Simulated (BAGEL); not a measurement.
# B3LYP/def2-SVP (density fitting with qzvpp-jkfit) run of CH4Cl2Si (methyldichlorosilane)

Aim: the energy change on altering one bond length of CH4Cl2Si (methyldichlorosilane) at B3LYP/def2-SVP (density fitting with qzvpp-jkfit), from 2 runs. 

The results are computed with BAGEL 1.2.2.

6 further runs of the same task are left out: 5 that didn't finish, 1 set aside as unsound or not needed. Runs told in other sessions of the task aren't counted.

## 1. The molecule

The species is CH4Cl2Si (8 atoms), meant as a singlet with charge 0. As SMILES, `C[SiH](Cl)Cl`. The coordinates come from a PBE0-D4/def2-TZVP relaxation.

Bond lengths: C1–Si2 1.847 Å, Si2–Cl3 2.049 Å, Si2–Cl4 2.049 Å, C1–H5 1.093 Å, C1–H6 1.093 Å, C1–H7 1.092 Å, Si2–H8 1.477 Å. Some angles: C1–Si2–Cl3 109.8°, C1–Si2–Cl4 109.8°, Cl3–Si2–Cl4 108.8°, C1–Si2–H8 113.5°, Cl3–Si2–H8 107.3°, Cl4–Si2–H8 107.4°, Si2–C1–H5 110.1°, Si2–C1–H6 110.1°, Si2–C1–H7 110.4°, H5–C1–H6 108.8°.

## 2. A single-point energy at B3LYP/def2-SVP (density fitting with qzvpp-jkfit)

calc.json reads:

```json
{ "bagel": [

{
  "title": "molecule",
  "basis": "svp",
  "df_basis": "qzvpp-jkfit",
  "angstrom": "true",
  "geometry": [
    { "atom": "C", "xyz": [      -0.168200,       1.000100,      -0.143000 ] },
    { "atom": "Si", "xyz": [       0.058100,      -0.802700,       0.188900 ] },
    { "atom": "Cl", "xyz": [       1.964700,      -1.153600,       0.852700 ] },
    { "atom": "Cl", "xyz": [      -0.248000,      -1.870300,      -1.533000 ] },
    { "atom": "H", "xyz": [      -1.182600,       1.191400,      -0.501000 ] },
    { "atom": "H", "xyz": [      -0.003400,       1.573900,       0.772100 ] },
    { "atom": "H", "xyz": [       0.539900,       1.340100,      -0.901100 ] },
    { "atom": "H", "xyz": [      -0.868500,      -1.335900,       1.208600 ] }
  ]
},

{
  "title": "ks",
  "xc_func": "b3lyp"
},

{
  "title": "print",
  "file": "orbitals.molden",
  "orbitals": "true"
}

]}
```

Command:

```
$ BAGEL_NUM_THREADS=1 BAGEL calc.json > calc.out
```

The program printed:

```text
* using 1 threads per process

  ===============================================================
  ===============================================================

  *** Geometry ***

  { "atom" : "C", "xyz" : [     -0.317852,      1.889915,     -0.270231 ] },
  { "atom" : "Si", "xyz" : [      0.109793,     -1.516883,      0.356969 ] },
  { "atom" : "Cl", "xyz" : [      3.712745,     -2.179988,      1.611369 ] },
  { "atom" : "Cl", "xyz" : [     -0.468652,     -3.534355,     -2.896950 ] },
  { "atom" : "H", "xyz" : [     -2.234790,      2.251420,     -0.946753 ] },
  { "atom" : "H", "xyz" : [     -0.006425,      2.974240,      1.459058 ] },
  { "atom" : "H", "xyz" : [      1.020263,      2.532422,     -1.702832 ] },
  { "atom" : "H", "xyz" : [     -1.641227,     -2.524485,      2.283923 ] },

  Number of auxiliary basis functions:      531

  Since a DF basis is specified, we compute 2- and 3-index integrals:
    o Being stored without compression. Storage requirement is 0.033 GB

  Number of basis functions:       88
  Number of electrons      :       58

    * METHOD: MOLECULE                             0.24

  *** Kohn-Sham DFT ***

    * Removing 15306 points whose weight is below 1.00e-10
    * Grid points: 103942

  === Nuclear Repulsion ===
   273.3797599110

       - DIIS with orbital gradients will be used.

  === KS iteration (b3lyp / svp) ===
      0      -1217.23418893          0.08742130           0.40
      1      -1162.25931940          0.17408176           0.38
      2      -1172.31230378          0.10457796           0.39
      3      -1201.61941050          0.15241165           0.37
      4      -1233.55489456          0.11409899           0.36
      5      -1246.81324833          0.06649895           0.41
      6      -1237.61860906          0.09526262           0.37
      7      -1231.78224352          0.11690690           0.40
      8      -1238.36600475          0.11004104           0.37
      9      -1249.98439610          0.01542022           0.37
     10      -1250.05094690          0.01083228           0.39
     11      -1250.14973541          0.00266717           0.38
     12      -1250.15349684          0.00050404           0.40
     13      -1250.15371407          0.00013271           0.37
     14      -1250.15372519          0.00002702           0.38
     15      -1250.15372553          0.00000579           0.38
     16      -1250.15372555          0.00000150           0.37
     17      -1250.15372555          0.00000132           0.37
     18      -1250.15372555          0.00000015           0.37
     19      -1250.15372555          0.00000006           0.37
     20      -1250.15372555          0.00000001           0.36
     21      -1250.15372555          0.00000000           0.38
    * SCF iteration converged.

    * Permanent dipole moment:
           (    0.379227,    -0.654642,    -0.154812) a.u.

    * METHOD: KS                                   8.79

    * METHOD: PRINT                                0.01

  ===============================================================
```

Run time: 9.3 s. Hardware: 1 thread of Arm Neoverse V2, shared host; peak memory 0.47 GiB.

## 3. The distorted shape at the same level

calc.json reads:

```json
{ "bagel": [

{
  "title": "molecule",
  "basis": "svp",
  "df_basis": "qzvpp-jkfit",
  "angstrom": "true",
  "geometry": [
    { "atom": "C", "xyz": [   -0.281348,    1.901481,   -0.308946 ] },
    { "atom": "Si", "xyz": [    0.058100,   -0.802700,    0.188900 ] },
    { "atom": "Cl", "xyz": [    1.964700,   -1.153600,    0.852700 ] },
    { "atom": "Cl", "xyz": [   -0.248000,   -1.870300,   -1.533000 ] },
    { "atom": "H", "xyz": [   -1.295748,    2.092781,   -0.666946 ] },
    { "atom": "H", "xyz": [   -0.116548,    2.475281,    0.606154 ] },
    { "atom": "H", "xyz": [    0.426752,    2.241481,   -1.067046 ] },
    { "atom": "H", "xyz": [   -0.868500,   -1.335900,    1.208600 ] }
  ]
},
{ "title": "ks", "xc_func": "b3lyp" },
{ "title": "print", "file": "orbitals.molden", "orbitals": "true" }

]}
```

Command:

```
$ BAGEL_NUM_THREADS=1 BAGEL calc.json > calc.out
```

The program printed:

```text
* using 1 threads per process

  ===============================================================
  ===============================================================

  *** Geometry ***

  { "atom" : "C", "xyz" : [     -0.531671,      3.593278,     -0.583823 ] },
  { "atom" : "Si", "xyz" : [      0.109793,     -1.516883,      0.356969 ] },
  { "atom" : "Cl", "xyz" : [      3.712745,     -2.179988,      1.611369 ] },
  { "atom" : "Cl", "xyz" : [     -0.468652,     -3.534355,     -2.896950 ] },
  { "atom" : "H", "xyz" : [     -2.448609,      3.954783,     -1.260345 ] },
  { "atom" : "H", "xyz" : [     -0.220244,      4.677603,      1.145465 ] },
  { "atom" : "H", "xyz" : [      0.806444,      4.235785,     -2.016425 ] },
  { "atom" : "H", "xyz" : [     -1.641227,     -2.524485,      2.283923 ] },

  Number of auxiliary basis functions:      531

  Since a DF basis is specified, we compute 2- and 3-index integrals:
    o Being stored without compression. Storage requirement is 0.033 GB

  Number of basis functions:       88
  Number of electrons      :       58

    * METHOD: MOLECULE                             0.23

  *** Kohn-Sham DFT ***

    * Removing 13786 points whose weight is below 1.00e-10
    * Grid points: 105462

  === Nuclear Repulsion ===
   253.2886531822

       - DIIS with orbital gradients will be used.

  === KS iteration (b3lyp / svp) ===
      0      -1213.44225849          0.07976022           0.38
      1      -1142.34434012          0.14736802           0.37
      2      -1174.52615836          0.10482999           0.37
      3      -1229.72735665          0.10852845           0.37
      4      -1249.11996950          0.03453906           0.38
      5      -1248.45194038          0.04241679           0.37
      6      -1249.76708254          0.01728960           0.37
      7      -1249.95369948          0.01072820           0.37
      8      -1250.03020896          0.00727575           0.36
      9      -1250.06123081          0.00095898           0.37
     10      -1250.06178025          0.00035030           0.36
     11      -1250.06186573          0.00006360           0.36
     12      -1250.06186858          0.00000557           0.36
     13      -1250.06186860          0.00000232           0.35
     14      -1250.06186860          0.00000147           0.37
     15      -1250.06186860          0.00000029           0.37
     16      -1250.06186860          0.00000004           0.37
     17      -1250.06186860          0.00000003           0.37
     18      -1250.06186860          0.00000001           0.38
    * SCF iteration converged.

    * Permanent dipole moment:
           (    0.301786,    -0.275207,    -0.196918) a.u.

    * METHOD: KS                                   7.45

    * METHOD: PRINT                                0.01

  ===============================================================
```

Wall time 7.8 s (1 thread of Arm Neoverse V2, shared host); peak memory 0.47 GiB.

## 4. Summary of results

Level: B3LYP/def2-SVP (density fitting with qzvpp-jkfit).

| quantity | value |
| --- | --- |
| first shape: total energy | -1250.15373 Eh |
| first shape: dipole moment | 1.96 D |
| first shape: HOMO energy | -8.41 eV |
| first shape: LUMO energy | 0.84 eV |
| first shape: HOMO–LUMO gap | 9.25 eV |
| distorted shape: total energy | -1250.06187 Eh |
| distorted shape: dipole moment | 1.15 D |
| distorted shape: HOMO energy | -7.08 eV |
| distorted shape: LUMO energy | -2.04 eV |
| distorted shape: HOMO–LUMO gap | 5.04 eV |
| energy change with the C1–Si2 bond stretched from 1.847 to 2.771 Å | 2.500 eV |

In words: With the C1–Si2 bond stretched from 1.847 to 2.771 Å the energy rises by 2.50 eV (58 kcal/mol). The first shape isn't relaxed at this level, so the change isn't measured from a minimum.
